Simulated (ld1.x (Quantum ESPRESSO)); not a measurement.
**Nickel: generating and testing a TM potential**

Aim: build the potential from the settings below, then test how well it stands in for the atom: other configurations, scattering, ghost states and the plane-wave cutoff that it needs.

The numbers are computed with ld1.x (Quantum ESPRESSO) 7.5 (PBEsol, scalar-relativistic, spin-unpolarised reference atom).

## 1. The atom and the settings

The settings as typed:

- element: nickel (Ni, Z = 28)
- type: norm-conserving Troullier–Martins (Kleinman–Bylander form)
- frozen core: [Ar]
- valence charge: 10
- reference configuration: 3d8 4s1.5 4p0 (charge +0.5)
- partial waves: 4s (bound): rc 2.20 bohr; 4p (bound, empty): rc 2.60 bohr; 3d (bound): rc 1.45 bohr
- local potential: all-electron potential smoothed inside 1.15 bohr (lloc = -1)
- core correction: a·sin(br)/r model core inside 1.30 bohr

## 2. Generating the potential

Ni.in reads:

```
 &input
   title='Ni', zed=28., rel=1, dft='PBESOL', iswitch=3,
   config='[Ar] 3d8 4s1.5 4p0',
   nld=3, rlderiv=2.85, eminld=-3.0, emaxld=5.0, deld=0.02
 /
 &inputp
   pseudotype=2, tm=.true., lloc=-1, rcloc=1.15,
   nlcc=.true., rcore=1.30,
   file_pseudopw='Ni.UPF', file_wfcaegen='ae.wfc', file_wfcncgen='nc.wfc', file_beta='beta', file_chi='chi'
 /
3
4S  1  0   1.50   0.00  2.20  2.20  0.0
4P  2  1   0.00   0.00  2.60  2.60  0.0
3D  3  2   8.00   0.00  1.45  1.45  0.0
 &test
   configts(1)='3d8 4s1.5 4p0'
 /
```

On the command line:

```
$ ld1.x < Ni.in > Ni.out
```

What the program wrote to Ni.out (without the banner and most projector matrices):

```text
     Program LD1 v.7.5
     --------------------------- All-electron run ----------------------------

     Ni
     scalar relativistic calculation

     atomic number is 28.00
     dft =PBESOL   lsd =0 sic =0 latt =0  beta=0.20 tr2=1.0E-14
     Exchange-correlation= PBESOL
                           (   1   4  10   8   0   0   0)
     mesh =1195 r(mesh) =  98.77016 a.u. xmin = -7.00 dx = 0.01250
     1 Ry =  13.60569312 eV, c = 137.03599908

     n l     nl                  e(Ry)          e(Ha)          e(eV)
     1 0     1S 1( 2.00)      -603.3294      -301.6647     -8208.7149
     2 0     2S 1( 2.00)       -72.4069       -36.2034      -985.1454
     2 1     2P 1( 6.00)       -62.3607       -31.1804      -848.4609
     3 0     3S 1( 2.00)        -8.4621        -4.2310      -115.1325
     3 1     3P 1( 6.00)        -5.5577        -2.7789       -75.6168
     3 2     3D 1( 8.00)        -0.9727        -0.4864       -13.2343
     4 0     4S 1( 1.50)        -0.6833        -0.3416        -9.2967
     4 1     4P 1( 0.00)        -0.3081        -0.1541        -4.1926

     final scf error:  7.3E-15 reached in  28 iterations

     Etot =   -3038.199279 Ry,   -1519.099640 Ha,  -41336.807037 eV

     Ekin =    3080.075455 Ry,    1540.037728 Ha,   41906.561440 eV
     Encl =   -7286.499008 Ry,   -3643.249504 Ha,  -99137.869449 eV
     Eh   =    1291.834446 Ry,     645.917223 Ha,   17576.303032 eV
     Exc  =    -123.610171 Ry,     -61.805086 Ha,   -1681.802059 eV

     normalization and overlap integrals

     s(1S/1S) =  1.000000  <r> =   0.0541  <r2> =    0.0039  r(max) =   0.0353
     s(2S/2S) =  1.000000  <r> =   0.2451  <r2> =    0.0709  r(max) =   0.2055
     s(2P/2P) =  1.000000  <r> =   0.2154  <r2> =    0.0570  r(max) =   0.1641
     s(3S/3S) =  1.000000  <r> =   0.7408  <r2> =    0.6343  r(max) =   0.6410
     s(3P/3P) =  1.000000  <r> =   0.7792  <r2> =    0.7175  r(max) =   0.6491
     s(3D/3D) =  1.000000  <r> =   1.0017  <r2> =    1.3490  r(max) =   0.6331
     s(4S/4S) =  1.000000  <r> =   2.6490  <r2> =    8.1175  r(max) =   2.1821
     s(4P/4P) =  1.000000  <r> =   3.6185  <r2> =   15.4332  r(max) =   2.8371

     ------------------------ End of All-electron run ------------------------

     --------------------- Generating NC pseudopotential ---------------------

      Generating local potential from pseudized AE potential:
      Matching radius rcloc =   1.1500

      Local pseudo, rcloc= 1.153 Estimated cut-off energy=    18.50 Ry

      Computing core charge for nlcc:

       r > 1.31 : true rho core
       r < 1.31 : rho core = a sin(br)/r    a=   3.63  b=   2.07

      Integrated core pseudo-charge :   2.91

      Wfc   4S  rcut= 2.210  Using Troullier-Martins method

      Wfc   4P  rcut= 2.632  Using Troullier-Martins method

      Wfc   3D  rcut= 1.445  Using Troullier-Martins method

     ------------------- End of pseudopotential generation -------------------

     [... the all-electron block is printed once more ...]


     Computing logarithmic derivative in   2.85498
     Computing logarithmic derivative in   2.85498
     Computing the partial wave expansion
     R is outside the sphere for l=    0 j= 0.00
     R is outside the sphere for l=    1 j= 0.00
     R is outside the sphere for l=    2 j= 0.00

     ---------------------- Testing the pseudopotential ----------------------

     Ni
     scalar relativistic calculation

     atomic number is 28.00   valence charge is 10.00
     dft =PBESOL   lsd =0 sic =0 latt =0  beta=0.20 tr2=1.0E-14
     mesh =1195 r(mesh) =  98.77016 xmin = -7.00 dx = 0.01250

     n l     nl             e AE (Ry)        e PS (Ry)    De AE-PS (Ry)
     3 2     3D   1( 8.00)       -0.97270       -0.97271        0.00000
     1 0     4S   1( 1.50)       -0.68330       -0.68330        0.00000
     2 1     4P   1( 0.00)       -0.30815       -0.30815       -0.00000

     eps = 2.7E-15  iter =  4

     Etot =   -3038.199279 Ry,   -1519.099640 Ha,  -41336.807037 eV
     Etotps =   -77.797010 Ry,     -38.898505 Ha,   -1058.482239 eV

     Ekin =     109.008859 Ry,      54.504430 Ha,    1483.141088 eV
     Encl =    -200.501182 Ry,    -100.250591 Ha,   -2727.957560 eV
     Ehrt =      68.553070 Ry,      34.276535 Ha,     932.712033 eV
     Ecxc =     -17.514037 Ry,      -8.757018 Ha,    -238.290612 eV
     (Ecc =      -3.038537 Ry,      -1.519268 Ha,     -41.341398 eV)
     Epseu=     -37.343720 Ry,     -18.671860 Ha,    -508.087189 eV

     ---------------------- End of pseudopotential test ----------------------
```

It took 1.4 s on 1 thread of Neoverse-V1, shared host. (Generation and the later configuration tests together.)

All-electron and pseudo partial waves u(r) = r·R(r), from the program's wave files:

| r (bohr) | 4p AE | 4p PS |
| --- | --- | --- |
| 0.130 | 0.1211 | 0.0025 |
| 0.260 | 0.0066 | 0.0100 |
| 0.390 | -0.1377 | 0.0226 |
| 0.520 | -0.2024 | 0.0401 |
| 0.650 | -0.1920 | 0.0625 |
| 0.780 | -0.1358 | 0.0898 |
| 0.910 | -0.0579 | 0.1218 |
| 1.040 | 0.0266 | 0.1581 |
| 1.170 | 0.1095 | 0.1981 |
| 1.300 | 0.1864 | 0.2411 |
| 1.430 | 0.2557 | 0.2858 |
| 1.560 | 0.3166 | 0.3308 |
| 1.690 | 0.3692 | 0.3743 |
| 1.820 | 0.4139 | 0.4148 |
| 1.950 | 0.4514 | 0.4508 |
| 2.080 | 0.4820 | 0.4814 |
| 2.210 | 0.5064 | 0.5061 |
| 2.340 | 0.5252 | 0.5251 |
| 2.470 | 0.5389 | 0.5389 |
| 2.600 | 0.5481 | 0.5481 |
| 2.730 | 0.5532 | 0.5532 |
| 2.860 | 0.5546 | 0.5546 |
| 2.990 | 0.5529 | 0.5529 |
| 3.120 | 0.5485 | 0.5485 |
| 3.250 | 0.5416 | 0.5416 |
| 3.380 | 0.5328 | 0.5328 |

(Part 1 of 2 ends here.)
